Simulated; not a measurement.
# C2HAlF2Se: geometry optimisation

The task: find the minimum of C2HAlF2Se nearest to the start.

The runs use an electronic-structure code; RHF/def2-SVP.

## 1. The system as given

7 atoms, charge 0, spin multiplicity 1.

Atoms are counted from 1 here; the program's logs count them from 0.

Bond lengths: F1–C2 1.345 Å, C2–C3 1.366 Å, C2–Al6 1.941 Å, C3–F4 1.329 Å, C3–Se5 1.984 Å, Se5–Al6 2.362 Å, Al6–H7 1.587 Å. Angles: F1–C2–C3 123.4°, F1–C2–Al6 142.1°, C3–C2–Al6 94.5°, C2–C3–F4 127.0°, C2–C3–Se5 115.1°, F4–C3–Se5 117.9°, C3–Se5–Al6 68.3°, C2–Al6–Se5 82.2°, C2–Al6–H7 142.9°, Se5–Al6–H7 134.9°.

As a file:

```xyz
7
charge 0, multiplicity 1
F    -0.0074   -0.9528    1.9695
C     0.0003   -0.3365    0.7740
C     0.0630   -1.0046   -0.4162
F     0.1245   -2.3202   -0.5925
Se    0.0597    0.1500   -2.0294
Al   -0.0516    1.4232   -0.0430
H    -0.1273    2.9727    0.2918
```

## 2. Relaxation

Input file input.yaml:

```yaml
crystal:
  periodic: [false, false, false]
  atoms:
    - { symbol: F, position_ang: [-0.007433, -0.952788, 1.969539] }
    - { symbol: C, position_ang: [0.000332, -0.33646, 0.773998] }
    - { symbol: C, position_ang: [0.063036, -1.004567, -0.416159] }
    - { symbol: F, position_ang: [0.124483, -2.320221, -0.592517] }
    - { symbol: Se, position_ang: [0.059683, 0.150006, -2.029354] }
    - { symbol: Al, position_ang: [-0.051566, 1.423211, -0.042957] }
    - { symbol: H, position_ang: [-0.127334, 2.972719, 0.29175] }
basis:
  gaussian: { orbitals: def2-SVP }
hamiltonian:
  xc: hf
output:
  forces: true
relax:
  f_tol: 0.003
  max_steps: 120
```

The run is started by

```sh
> dft run input.yaml --threads 1 --pin off --max-ram 2560MiB --backend cpu --events-out ev --progress --plain --runs-dir out
```

Standard output, cut to the lines that bear on the results:

```text
Warning: RAYON_NUM_THREADS=1 ignored (pool sized by the plan → 1); use --threads N
[...]
Functional definition: HF
[...]
1166 factors; integrals over basis functions are off by at most 5.4e-4 eV
[...]
mean field -79357.11230717 eV, -2916.3200871057 hartree, gradient 2.3e-5 eV, S^2 0.000000; 0 other end points of the search recorded, 0 dependent functions left out
[...]
reference -79357.11230717 eV, -2916.3200871057 hartree; 39, 39 occupied and 72, 72 virtual orbitals, 1166 factors
relax step   1: F+E_penalty+E_count = -79357.11230717 eV  Δ(F+E_penalty+E_count) = +0.000e0 eV  max|allowed force component| = 1.338e0 eV/Å  Δτ_max = 0.0000 Å  (37 SCF iters, accepted)
[...]
relax step   5: F+E_penalty+E_count = -79357.20479808 eV  Δ(F+E_penalty+E_count) = -7.865e-6 eV  max|allowed force component| = 4.536e-3 eV/Å  Δτ_max = 0.0006 Å  (29 SCF iters, accepted)
[...]
relax step   6: F+E_penalty+E_count = -79357.20479960 eV  Δ(F+E_penalty+E_count) = -1.524e-6 eV  max|allowed force component| = 2.063e-3 eV/Å  Δτ_max = 0.0004 Å  (24 SCF iters, accepted)
1166 factors; integrals over basis functions are off by at most 4.7e-4 eV
mean field -79357.20479960 eV, -2916.3234861399 hartree, gradient 6.6e-5 eV, S^2 0.000000; 1 other end points of the search recorded, 0 dependent functions left out
[...]
reference -79357.20479960 eV, -2916.3234861399 hartree; 39, 39 occupied and 72, 72 virtual orbitals, 1166 factors
Total energy: -79357.20479960 eV, -2916.3234861399 hartree
Atom 0 at    -0.006610    -0.939010     1.921230 Å, force     0.000098    -0.000816     0.000275 eV/Å
Atom 1 at     0.001302    -0.335497     0.741300 Å, force    -0.000303    -0.000307    -0.001099 eV/Å
Atom 2 at     0.062648    -1.000246    -0.410620 Å, force     0.000506     0.002063     0.000495 eV/Å
Atom 3 at     0.122343    -2.292785    -0.561671 Å, force    -0.000222    -0.000531     0.000143 eV/Å
Atom 4 at     0.059935     0.129121    -2.004295 Å, force    -0.000101    -0.000714     0.000365 eV/Å
Atom 5 at    -0.051671     1.427077    -0.044298 Å, force     0.000023     0.000527    -0.000124 eV/Å
Atom 6 at    -0.126746     2.943240     0.312652 Å, force    -0.000001    -0.000221    -0.000055 eV/Å
Dipole moment:    -0.032053     0.724039     0.036923 e Å
```

Run time: 21 s. Hardware: 1 thread of Arm Neoverse V2, shared host; peak memory 0.26 GiB.

The steps of the relaxation:

```csv
step,energy from step 1 (eV),largest force component (eV/Å)
1,0.0000,1.3375
2,-0.0882,0.4786
3,-0.0924,0.0751
4,-0.0925,0.0165
5,-0.0925,0.0045
6,-0.0925,0.0021
```

Bonds that changed most:

```csv
bond,before (Å),after (Å),change (Å)
C2–C3,1.366,1.331,-0.035
C3–Se5,1.984,1.953,-0.031
Al6–H7,1.587,1.559,-0.028
C3–F4,1.329,1.303,-0.026
F1–C2,1.345,1.325,-0.020
C2–Al6,1.941,1.930,-0.010
Se5–Al6,2.362,2.353,-0.009
```

## 3. Summary of results

```
             quantity      value
        energy gained  0.0925 eV
root mean square move    0.033 Å
        dipole moment     3.49 D
```

**Reading.** Bond lengths: F1–C2 1.325 Å, C2–C3 1.331 Å, C2–Al6 1.930 Å, C3–F4 1.303 Å, C3–Se5 1.953 Å, Se5–Al6 2.353 Å, Al6–H7 1.559 Å. Angles: F1–C2–C3 122.9°, F1–C2–Al6 141.1°, C3–C2–Al6 96.0°, C2–C3–F4 126.7°, C2–C3–Se5 114.7°, F4–C3–Se5 118.6°, C3–Se5–Al6 68.9°, C2–Al6–Se5 80.4°, C2–Al6–H7 142.7°, Se5–Al6–H7 136.8°. No frequencies were computed here.
